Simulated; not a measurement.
# ThGe: how the settings move a relaxation

Aim: see which settings change the result for ThGe, by how much, and at what cost.

Method: reference: DFT, LDA, PAW with the program's default frozen-core files, scalar-relativistic; relaxation of atoms.

1 further run of the same task is left out (it didn't finish).

## Step 1: The starting structure

Symmetry: Fm-3m, No. 225, cubic system. Conventional cell: a = 6.046 Å, b = 6.046 Å, c = 6.046 Å, α = 90.00°, β = 90.00°, γ = 90.00°. Th (site symmetry m-3m) has 6 Ge at 3.02 Å as nearest neighbours. Ge (site symmetry m-3m) is surrounded by 6 Th at 3.02 Å.

As a file:

```xyz
2
Lattice="0.0000 3.0230 3.0230 3.0230 0.0000 3.0230 3.0230 3.0230 0.0000" Properties=species:S:1:pos:R:3 pbc="T T T"
Th    3.0230    3.0230    3.0230
Ge    0.0000    0.0000    0.0000
```

## Step 2: Baseline

input.yaml reads:

```yaml
crystal:
  lattice:
    - [0.0, 3.023, 3.023]
    - [3.023, 0.0, 3.023]
    - [3.023, 3.023, 0.0]
  atoms:
    - { symbol: Th, position: [0.5, 0.5, 0.5] }
    - { symbol: Ge, position: [0.0, 0.0, 0.0] }
kpoints:
  mp_grid: { grid: [14, 14, 14] }
scf:
  occupations: { method: fermi_dirac, width: 0.05 }
hamiltonian:
  xc: lda
  pseudopotentials: { kind: paw }
relax:
  f_tol: 0.002
  max_steps: 80
output:
  forces: true
  stress: true
```

On the command line:

```console
dft run input.yaml --threads 1 --pin off --max-ram 2560MiB --backend cpu --events-out ev --progress --plain --runs-dir out
```

From the output:

```text
[...]
Basis set: ecut = 420 eV, 1067 PW (Γ)
[...]
k-points: 104 of 2744
[...]
SCF iter   1: F=—  HF=-17089.584975 eV  |F-HF|=—  |Δ(HF+E_count)|=         —  Δρ=4.18e-3  dr2=8.07e-3  ethr=1.77e-3  ⟨swp⟩=4.0  Hψ=7205  notcnv=0
preconditioner: auto → Kerker (q_TF=auto, 2.406 Å⁻¹)  [metal: Δε(μ)=0.027 eV  Ē_g=16.809 eV  σ=0.050 eV  W_gap=0.13  n_scr=14 (ndim 8)  ℏωp=24.5 eV  f_vac=0.000  D(μ)=0.71/eV (n_scr^D=0)]
SCF iter   2: F=—  HF=-17089.582325 eV  |F-HF|=—  |Δ(HF+E_count)|=   2.65e-3  Δρ=2.29e-3  dr2=2.66e-3  ethr=3.10e-5  ⟨swp⟩=2.4  Hψ=3388  notcnv=0
[...]
SCF iter   6: F=—  HF=-17089.581425 eV  |F-HF|=—  |Δ(HF+E_count)|=   9.35e-8  Δρ=1.47e-5  dr2=1.01e-7  ethr=3.92e-9  ⟨swp⟩=2.0  Hψ=2963  notcnv=0
SCF iter   7: F=-17089.581425 eV  HF=-17089.581425 eV  |F-HF|=1.02e-9  |Δ(HF+E_count)|=   5.39e-9  Δρ=2.47e-6  dr2=3.39e-9  ethr=3.85e-10  ⟨swp⟩=4.0  Hψ=6233  notcnv=0
[...]
relax step   1: F+E_penalty+E_count = -17089.58142495 eV  Δ(F+E_penalty+E_count) = +0.000e0 eV  max|allowed force component| = 5.013e-30 eV/Å  Δτ_max = 0.0000 Å  (7 SCF iters, accepted)
SCF converged after 7 iterations
Free energy (F): -17089.581425 eV
[...]
E sigma→0 (E₀):  -17089.578475 eV
[...]
Fermi energy:    11.845602 eV
[...]
  P = ⅓ Tr σ = -3.2062 GPa (-32.062 kbar)
--- Relaxed structure (1 steps of the walk, 1 accepted, 0 SCFs on fresh bases) ---
[...]
```

It took 5.5 s on 1 thread of Arm Neoverse V1, shared host; peak memory 0.39 GiB.

## Step 3: Variant: mp_grid.grid [18, 18, 18], mp_grid.shift [0.5, 0.5, 0.5]

input.yaml, as its differences from that of step 2:

```diff
@@ -9,3 +9,3 @@
 kpoints:
-  mp_grid: { grid: [14, 14, 14] }
+  mp_grid: { grid: [18, 18, 18], shift: [0.5, 0.5, 0.5] }
 scf:
```

On the command line:

```console
dft run input.yaml --threads 1 --pin off --max-ram 2560MiB --backend cpu --events-out ev --progress --plain --runs-dir out
```

The program printed:

```text
Warning: crystal.symmetry: narrowed to the stabiliser of the k-point mesh — unitary ops 48 → 12; excluded 36 operations that carry a point of the 18×18×18 mesh (shift [0.5, 0.5, 0.5]) off the mesh (the run samples exactly the mesh kpoints.mp_grid names, as under crystal.symmetry.detect: false, and its converged state has the mesh's symmetry, not the crystal's; ε∞, the Born charges and the force constants of a linear response (`dielectric:` by the response, `phonons.method: dfpt`) are averaged over those of the crystal's operations that the state keeps within a tolerance, where `mesh_tensors`, `unaveraged_element` or `gamma_mean_max_change_ev_ang2` stands beside them; a row that `dielectric.field_direction` solves alone is averaged likewise, with nothing beside; a Γ-centred mesh of equal divisions is mapped onto itself by every operation and keeps the whole group, as does a half-shifted one under kpoints.further_shifts: images)
Warning: output.stress: scf.convergence.dr2_threshold = 1e-7 eV (the SCF's general default) is looser than the 2e-10 eV advised for a printed stress (1e-10 eV for each atom of the cell: 2). What an SCF threshold leaves in a stress goes as its square root, and in the free energy as the threshold itself, and one threshold admits the most on a small cell: of the crystals measured, under no hybrid functional and no lock of the moments, on runs that ended without the residual-converged pass, on stresses that held no estimate of that error, the worst erred by over 100 MPa in a component at 1e-7 eV an atom and by under 5 at 1e-10. Every solve of this run answers to scf.convergence.dr2_threshold, and the tensor of one is reported: a single SCF on the reported geometry and on this run's grids (its basis.xc_grid and basis.ecutrho_ratio typed), with scf.convergence.dr2_threshold at 2e-10 eV or tighter, prints it and tightens no other solve. Else set scf.convergence.dr2_threshold to 2e-10 eV or tighter. The threshold is an SCF's pass mark: one that does not reach it within its budget of iterations ends unconverged, or closes short of it on a stop that the run arms, and scf.convergence.dr2_threshold's page says what that costs each kind of run
Engine: dft
Pseudopotentials: kind: paw
Pseudopotential: Th, paw, valence charge 12, recommended cutoff 420 eV (normal), Th.paw
Pseudopotential: Ge, paw, valence charge 14, recommended cutoff 420 eV (normal), Ge.paw
Functional definition: SPW92
  exchange = slater_x
  correlation = pw_c
Crystal: 2 atoms, lattice volume = 55.252 Å³
Basis set: ecut = 420 eV, 1067 PW (Γ)
Bands: 17, of which v1, the nominal top of the filled ones, is band 13 counted from 1 (12 counted from 0)
Symmetry: 12 space group operations
k-points: 570 of 5832
Non-local potential: Th, projectors of the file, l = 0: 3, l = 1: 2, l = 2: 2, l = 3: 3
Non-local potential: Ge, projectors of the file, l = 0: 2, l = 1: 2, l = 2: 3, l = 3: 1
PAW form: soft (Blöchl's): semilocal exchange-correlation on the pseudo side does not see the compensation charge
PAW frozen core: Th, regenerated for the run's functional, and the local potential with it (the file was generated under x = pbe(κ = 0.804, μ = 0.2195149727645171), c = pbe(β = 0.06672455060314922))
PAW frozen core: Ge, regenerated for the run's functional, and the local potential with it (the file was generated under x = pbe(κ = 0.804, μ = 0.2195149727645171), c = pbe(β = 0.06672455060314922))
PAW one-centre angular grid: Th, 590 points (default); XC on 64 Gauss nodes
PAW one-centre angular grid: Ge, 590 points (default); XC on 64 Gauss nodes
Initial density: superposition of atomic densities (neutral atoms: chi_scale 0, normalization atom), corrected by the library's trained network
Initial wavefunctions: pseudopotential atomic-orbital guess
Functional: x = slater, c = lda
SCF iter   1: F=—  HF=-17089.585407 eV  |F-HF|=—  |Δ(HF+E_count)|=         —  Δρ=4.19e-3  dr2=8.14e-3  ethr=1.77e-3  ⟨swp⟩=4.0  Hψ=39514  notcnv=0
preconditioner: auto → Kerker (q_TF=auto, 2.406 Å⁻¹)  [metal: Δε(μ)=0.012 eV  Ē_g=16.803 eV  σ=0.050 eV  W_gap=0.06  n_scr=14 (ndim 8)  ℏωp=24.5 eV  f_vac=0.000  D(μ)=0.63/eV (n_scr^D=0)]
SCF iter   2: F=—  HF=-17089.582721 eV  |F-HF|=—  |Δ(HF+E_count)|=   2.69e-3  Δρ=2.30e-3  dr2=2.68e-3  ethr=3.13e-5  ⟨swp⟩=2.4  Hψ=18412  notcnv=0
SCF iter   3: F=—  HF=-17089.581827 eV  |F-HF|=—  |Δ(HF+E_count)|=   8.94e-4  Δρ=1.83e-4  dr2=1.36e-5  ethr=1.03e-5  ⟨swp⟩=2.0  Hψ=14250  notcnv=0
SCF iter   4: F=—  HF=-17089.581816 eV  |F-HF|=—  |Δ(HF+E_count)|=   1.06e-5  Δρ=1.26e-4  dr2=6.24e-6  ethr=5.23e-8  ⟨swp⟩=2.0  Hψ=16894  notcnv=0
SCF iter   5: F=—  HF=-17089.581815 eV  |F-HF|=—  |Δ(HF+E_count)|=   1.57e-6  Δρ=4.12e-5  dr2=1.01e-6  ethr=2.40e-8  ⟨swp⟩=2.0  Hψ=12787  notcnv=0
SCF iter   6: F=—  HF=-17089.581815 eV  |F-HF|=—  |Δ(HF+E_count)|=   9.08e-8  Δρ=1.49e-5  dr2=1.03e-7  ethr=3.89e-9  ⟨swp⟩=2.0  Hψ=16254  notcnv=0
SCF iter   7: F=-17089.581815 eV  HF=-17089.581815 eV  |F-HF|=1.07e-9  |Δ(HF+E_count)|=   4.72e-9  Δρ=2.50e-6  dr2=3.46e-9  ethr=3.85e-10  ⟨swp⟩=4.0  Hψ=34141  notcnv=0
SCF 1 converged in 7 iterations: F = -17089.581815 eV  dr2 = 3.46e-9
relax step   1: F+E_penalty+E_count = -17089.58181473 eV  Δ(F+E_penalty+E_count) = +0.000e0 eV  max|allowed force component| = 4.207e-30 eV/Å  Δτ_max = 0.0000 Å  (7 SCF iters, accepted)
SCF converged after 7 iterations
Free energy (F): -17089.581815 eV
Harris-Foulkes:  -17089.581815 eV  (|F-HF|=1.07e-9)
Internal energy: -17089.576384 eV  (E = F + TS)
E sigma→0 (E₀):  -17089.579099 eV
Entropy (-TS):   -0.005431 eV (-2.715 meV/atom)
Fermi energy:    11.847554 eV
--- Per-component energies (eV) ---
  E_band       = -132.092571
  E_kinetic    = 336.231076
  E_local      = -2808.298313  (includes V_loc(G=0)·N_el)
  E_nonlocal   = 580.615537
  E_hartree    = 1183.734763
  E_xc         = -462.127641
  E_vxc        = -244.712701  (∫ρ·V_xc dr)
  E_paw        = -13629.508956  (= ΣΔE_a)
  E_vpaw       = -363.397074  (= ΣTr[D̂ρ^β])
  E_aug_tail   = 0.000245  (compensation charges beyond the density's cutoff)
  E_ewald      = -2292.372300
  E_core_change = 2.149205  (= ΣΔE_core)
  E_smearing   = -0.005431  (= −TS)
  E_closure    = -0.000000  (closes the sum)
  Σ components = -17089.581815   (vs F -17089.581815, Δ=0.00e0)
--- Forces (eV/Å), atoms counted from 1 ---
  atom   1  Th     0.00000000     0.00000000     0.00000000
  atom   2  Ge     0.00000000    -0.00000000    -0.00000000
  max |Σ_I F_I| component: 8.41e-30 eV/Å
--- Stress (GPa, compression-positive) ---
       -3.202554      -0.002457      -0.002457
       -0.002457      -3.202554      -0.002457
       -0.002457      -0.002457      -3.202554
  P = ⅓ Tr σ = -3.2026 GPa (-32.026 kbar)
--- Relaxed structure (1 steps of the walk, 1 accepted, 0 SCFs on fresh bases) ---
  F+E_penalty+E_count = -17089.58181473 eV   max|allowed force component| = 4.207e-30 eV/Å
  atoms:
    - { symbol: Th, position: [0.5, 0.5, 0.5] }
    - { symbol: Ge, position: [0.0, 0.0, 0.0] }
```

It took 28 s on 1 thread of Arm Neoverse V1, shared host; peak memory 0.7 GiB.

Changing the k-point mesh hardly moves the energy: -0.2 meV/atom. Cost: 28 s against 5.5 s.

## Step 4: Side by side

```
                                                        run     ending  energy change  pressure (GPa)  gap (eV)  force (eV/Å)  cycles   time
                                                  reference  converged              0            -3.2      0.00          0.00       7  5.5 s
1: mp_grid.grid [18, 18, 18], mp_grid.shift [0.5, 0.5, 0.5]  converged  -0.2 meV/atom            -3.2      0.00          0.00       7   28 s
```

What this shows: Changing the k-point mesh leaves the energy as it was (-0.2 meV/atom). Cost: 28 s against 5.5 s. Symmetry fixes the atoms and the cell is held, so no setting can move this relaxation. 
